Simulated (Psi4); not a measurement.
# SiCNCl2F (SMILES N#C[Si](F)(Cl)Cl), step by step

We compute a series of 16 runs (wB97X-D/def2-SVP, U-wB97X-D/def2-SVP) of CCl2FNSi and its partners. 

The calculation is run with Psi4 1.11.

## 1. The structure to begin with

SiCNCl2F: 6 atoms, total charge 0, spin state singlet. As SMILES, `N#C[Si](F)(Cl)Cl`. The shape is that of a PBE0-D4/def2-TZVP optimisation.

Bond lengths: N1–C2 1.151 Å, C2–Si3 1.830 Å, Si3–F4 1.572 Å, Si3–Cl5 2.006 Å, Si3–Cl6 2.006 Å. Angles: N1–C2–Si3 179.1°, C2–Si3–F4 107.4°, C2–Si3–Cl5 109.0°, C2–Si3–Cl6 109.0°, F4–Si3–Cl5 109.6°, F4–Si3–Cl6 109.6°, Cl5–Si3–Cl6 112.0°.

## 2. The energy at wB97X-D/def2-SVP (density fitting) (run 1)

ccl2fnsi.dat reads:

```
memory 1600 mb

molecule geom {
  0 1
  N      1.752600    -1.361000     1.114200
  C      0.923100    -0.763300     0.585900
  Si    -0.381900     0.210300    -0.249400
  F     -1.471500    -0.801900    -0.758800
  Cl     0.422900     1.177100    -1.812500
  Cl    -1.203100     1.474700     1.074300
  symmetry c1
}

set basis def2-SVP

energy("wb97x-d")
print_variables()
```

Launch:

```sh
$ psi4 ccl2fnsi.dat ccl2fnsi.out -n 1
```

ccl2fnsi.out, shortened:

```text
[...]
  Running in c1 symmetry.
[...]
  Nuclear repulsion =  414.637220120483050
[...]
  Multiplicity = 1
[...]
  Nalpha       = 35
  Nbeta        = 35
[...]
    Number of basis functions: 96
[...]
   @DF-RKS iter   1: -1402.01367007081785   -4.67316e-01   5.56697e-03 ADIIS/DIIS
[...]
   @DF-RKS iter   9: -1402.13956398025539   -1.20069e-08   2.79815e-07 DIIS
[...]
    Orbital Energies [Eh]
    ---------------------
    Doubly Occupied:
       1A   -101.719878     2A   -101.719822     3A    -66.426289
       4A    -24.856484     5A    -14.487964     6A    -10.351731
       7A     -9.629109     8A     -9.629076     9A     -7.380641
      10A     -7.380620    11A     -7.374149    12A     -7.374124
      13A     -7.374072    14A     -7.374051    15A     -5.547730
      16A     -3.897094    17A     -3.896609    18A     -3.895081
      19A     -1.326153    20A     -1.030311    21A     -0.990121
      22A     -0.963835    23A     -0.723841    24A     -0.636577
      25A     -0.595176    26A     -0.594628    27A     -0.547539
      28A     -0.523900    29A     -0.486304    30A     -0.478829
      31A     -0.473063    32A     -0.466654    33A     -0.452598
      34A     -0.447427    35A     -0.439835
[...]
  @DF-RKS Final Energy: -1402.13956398025539
   => Energetics <=
    Nuclear Repulsion Energy =            414.6372201204830503
    One-Electron Energy =               -2760.6675564285292239
    Two-Electron Energy =                1016.5019360953566547
    DFT Exchange-Correlation Energy =     -72.6093772526145642
    Empirical Dispersion Energy =          -0.0017865149513853
    VV10 Nonlocal Energy =                  0.0000000000000000
    Total Energy =                      -1402.1395639802556161
[...]
 Multipole Moments:
 ------------------------------------------------------------------------------------
     Multipole            Electronic (a.u.)      Nuclear  (a.u.)        Total (a.u.)
 ------------------------------------------------------------------------------------
 L = 1.  Multiply by 2.5417464519 to convert [e a0] to [Debye]
 Dipole X            :         -1.9619422            1.5047054           -0.4572368
 Dipole Y            :          1.2005927           -0.5990592            0.6015335
 Dipole Z            :         -1.2281558            0.9091388           -0.3190171
 Magnitude           :                                                    0.8201707
[...]
```

It took 4.8 s on 1 thread of Intel Xeon 6975P-C (Granite Rapids), shared host; peak memory 0.6 GiB.

## 3. The distorted shape: a single-point energy at wB97X-D/def2-SVP (density fitting) (run 2)

input.dat reads:

```
memory 1600 mb

molecule {
  0 1
  N      2.94196343    -2.29590008     1.86872371
  C      1.37443560    -1.16641077     0.87038140
  Si    -0.72168641     0.39740940    -0.47129770
  F     -2.78073199    -1.51537138    -1.43392418
  Cl     0.79916518     2.22439662    -3.42512860
  Cl    -2.27352950     2.78677912     2.03013278
  units bohr
  symmetry c1
}

set {
  basis def2-SVP
}

e, wfn = energy('wb97x-d', return_wfn=True)
```

Launch:

```sh
$ psi4 input.dat output.dat -n 1
```

output.dat, shortened:

```text
[...]
  Running in c1 symmetry.
[...]
  Nuclear repulsion =  426.705504885750145
[...]
  Multiplicity = 1
[...]
  Nalpha       = 35
  Nbeta        = 35
[...]
    Number of basis functions: 96
[...]
   @DF-RKS iter   1: -1401.99440034562599   -1.72736e-01   4.78297e-03 DIIS/ADIIS
[...]
   @DF-RKS iter   9: -1402.08782390745978   -1.78673e-08   3.43532e-07 DIIS
[...]
    Orbital Energies [Eh]
    ---------------------
    Doubly Occupied:
       1A   -101.710229     2A   -101.710172     3A    -66.393551
       4A    -24.845766     5A    -14.514239     6A    -10.346806
       7A     -9.619675     8A     -9.619642     9A     -7.371002
      10A     -7.370982    11A     -7.364816    12A     -7.364793
      13A     -7.364724    14A     -7.364704    15A     -5.526757
      16A     -3.875015    17A     -3.874561    18A     -3.874321
      19A     -1.316786    20A     -1.053664    21A     -0.983328
      22A     -0.955639    23A     -0.767103    24A     -0.636057
      25A     -0.591698    26A     -0.589053    27A     -0.540735
      28A     -0.527005    29A     -0.502662    30A     -0.494905
      31A     -0.484321    32A     -0.464805    33A     -0.449367
      34A     -0.440912    35A     -0.432470
[...]
  @DF-RKS Final Energy: -1402.08782390745978
   => Energetics <=
    Nuclear Repulsion Energy =            426.7055048857501447
    One-Electron Energy =               -2784.9402991773481517
    Two-Electron Energy =                1028.8477693651477693
    DFT Exchange-Correlation Energy =     -72.6991176010955087
    Empirical Dispersion Energy =          -0.0016813799139845
    VV10 Nonlocal Energy =                  0.0000000000000000
    Total Energy =                      -1402.0878239074597786
[...]
 Multipole Moments:
 ------------------------------------------------------------------------------------
     Multipole            Electronic (a.u.)      Nuclear  (a.u.)        Total (a.u.)
 ------------------------------------------------------------------------------------
 L = 1.  Multiply by 2.5417464519 to convert [e a0] to [Debye]
 Dipole X            :         -1.5769229            1.4071254           -0.1697975
 Dipole Y            :          0.8767582           -0.5262595            0.3504987
 Dipole Z            :         -0.9779684            0.8466802           -0.1312882
 Magnitude           :                                                    0.4109953
[...]
```

Wall time 4.8 s (1 thread of Intel Xeon 6975P-C (Granite Rapids), shared host); peak memory 0.61 GiB.

Runs 3 to 8 aren't shown in full; the table further down has their settings and results.

## 4. The distorted shape: a single-point energy at U-wB97X-D/def2-SVP (density fitting) (run 9)

run.py reads:

```python
import psi4

psi4.set_memory(1600000000)
psi4.set_num_threads(1)
psi4.set_output_file('ccl2fnsi.out', False)

m = psi4.geometry("""
N      5.28484021    -4.04381171     3.36834422
C      3.71731239    -2.91432240     2.37000191
Si    -0.72168641     0.39740940    -0.47129770
F     -2.78073199    -1.51537138    -1.43392418
Cl     0.79916518     2.22439662    -3.42512860
Cl    -2.27352950     2.78677912     2.03013278
units bohr
symmetry c1
""")

psi4.set_options({
    'basis': 'def2-SVP',
    'reference': 'uks',
    'guess_mix': True,
})

psi4.set_options({'reference': 'uhf', 'stability_analysis': 'follow', 'max_attempts': 5})
psi4.energy("scf")
psi4.set_options({'reference': 'uks', 'stability_analysis': 'none', 'guess': 'read', 'guess_mix': False})

e_tot = psi4.energy("wb97x-d")
print(f'total energy {e_tot:.8f} hartree = {e_tot * 27.211386:.5f} eV')
for k, v in sorted(psi4.core.scalar_variables().items()):
    print(f'{k:45s} {v:18.10f}')
```

Launch:

```sh
$ python run.py
```

ccl2fnsi.out, shortened:

```text
[...]
  Running in c1 symmetry.
[...]
  Nuclear repulsion =  374.917541824301907
[...]
  Multiplicity = 1
[...]
  Nalpha       = 35
  Nbeta        = 35
[...]
    Number of basis functions: 96
[...]
   @DF-UHF iter   1: -1398.97110136112406   -1.06116e+00   5.48303e-03 DIIS/ADIIS
[...]
   @DF-UKS iter  13: -1401.97380768916105   -5.03987e-08   2.87014e-07 DIIS
[...]
   @S^2 Observed:                3.065687245E-01
[...]
    Orbital Energies [Eh]
    ---------------------
    Alpha Occupied:
       1A   -101.753297     2A   -101.753252     3A    -66.468906
       4A    -24.889654     5A    -14.423571     6A    -10.328908
       7A     -9.662066     8A     -9.662040     9A     -7.413699
      10A     -7.413679    11A     -7.406949    12A     -7.406928
      13A     -7.406748    14A     -7.406728    15A     -5.589120
      16A     -3.937882    17A     -3.937227    18A     -3.937040
      19A     -1.355597    20A     -1.017565    21A     -0.991950
      22A     -0.974664    23A     -0.705943    24A     -0.621615
      25A     -0.618901    26A     -0.606866    27A     -0.545598
      28A     -0.512902    29A     -0.499743    30A     -0.492640
      31A     -0.479068    32A     -0.469166    33A     -0.409009
      34A     -0.409004    35A     -0.405900
[...]
  @DF-UKS Final Energy: -1401.97380768916105
   => Energetics <=
    Nuclear Repulsion Energy =            374.9175418243019067
    One-Electron Energy =               -2680.1782379410042267
    Two-Electron Energy =                 975.7708489791834836
    DFT Exchange-Correlation Energy =     -72.4824620013653913
    Empirical Dispersion Energy =          -0.0014985502771041
    VV10 Nonlocal Energy =                  0.0000000000000000
    Total Energy =                      -1401.9738076891610490
[...]
 Multipole Moments:
 ------------------------------------------------------------------------------------
     Multipole            Electronic (a.u.)      Nuclear  (a.u.)        Total (a.u.)
 ------------------------------------------------------------------------------------
 L = 1.  Multiply by 2.5417464519 to convert [e a0] to [Debye]
 Dipole X            :         -3.6961423            2.0250610           -1.6710813
 Dipole Y            :          2.6185613           -0.9872726            1.6312887
 Dipole Z            :         -2.3509950            1.2422063           -1.1087888
 Magnitude           :                                                    2.5851553
[...]
```

On the terminal:

```text
total energy -1401.97380769 hartree = -38149.65044 eV
CURRENT ENERGY                                  -1401.9738076892
CURRENT REFERENCE ENERGY                        -1401.9738076892
DD SOLVATION ENERGY                                 0.0000000000
DFT FUNCTIONAL TOTAL ENERGY                     -1401.9723091389
DFT TOTAL ENERGY                                -1401.9738076892
DFT VV10 ENERGY                                     0.0000000000
DFT XC ENERGY                                     -72.4824620014
DISPERSION CORRECTION ENERGY                       -0.0014985503
GRID ELECTRONS ALPHA                               35.0000046194
GRID ELECTRONS BETA                                35.0000044798
GRID ELECTRONS TOTAL                               70.0000090991
NUCLEAR REPULSION ENERGY                          374.9175418243
ONE-ELECTRON ENERGY                             -2680.1782379410
PCM POLARIZATION ENERGY                             0.0000000000
PE ENERGY                                           0.0000000000
SCF ITERATION ENERGY                            -1401.9738076892
SCF ITERATIONS                                     13.0000000000
SCF TOTAL ENERGY                                -1401.9738076892
TWO-ELECTRON ENERGY                               975.7708489792
WB97X-D DISPERSION CORRECTION ENERGY               -0.0014985503
XC GRID RADIAL POINTS                              75.0000000000
XC GRID SPHERICAL POINTS                          302.0000000000
XC GRID TOTAL POINTS                           128313.0000000000
```

Wall time 11 s (1 thread of Intel Xeon 6975P-C (Granite Rapids), shared host); peak memory 0.56 GiB.

Runs 10 to 15 aren't shown in full; the table further down has their settings and results.

(Part 1 of 2 ends here.)
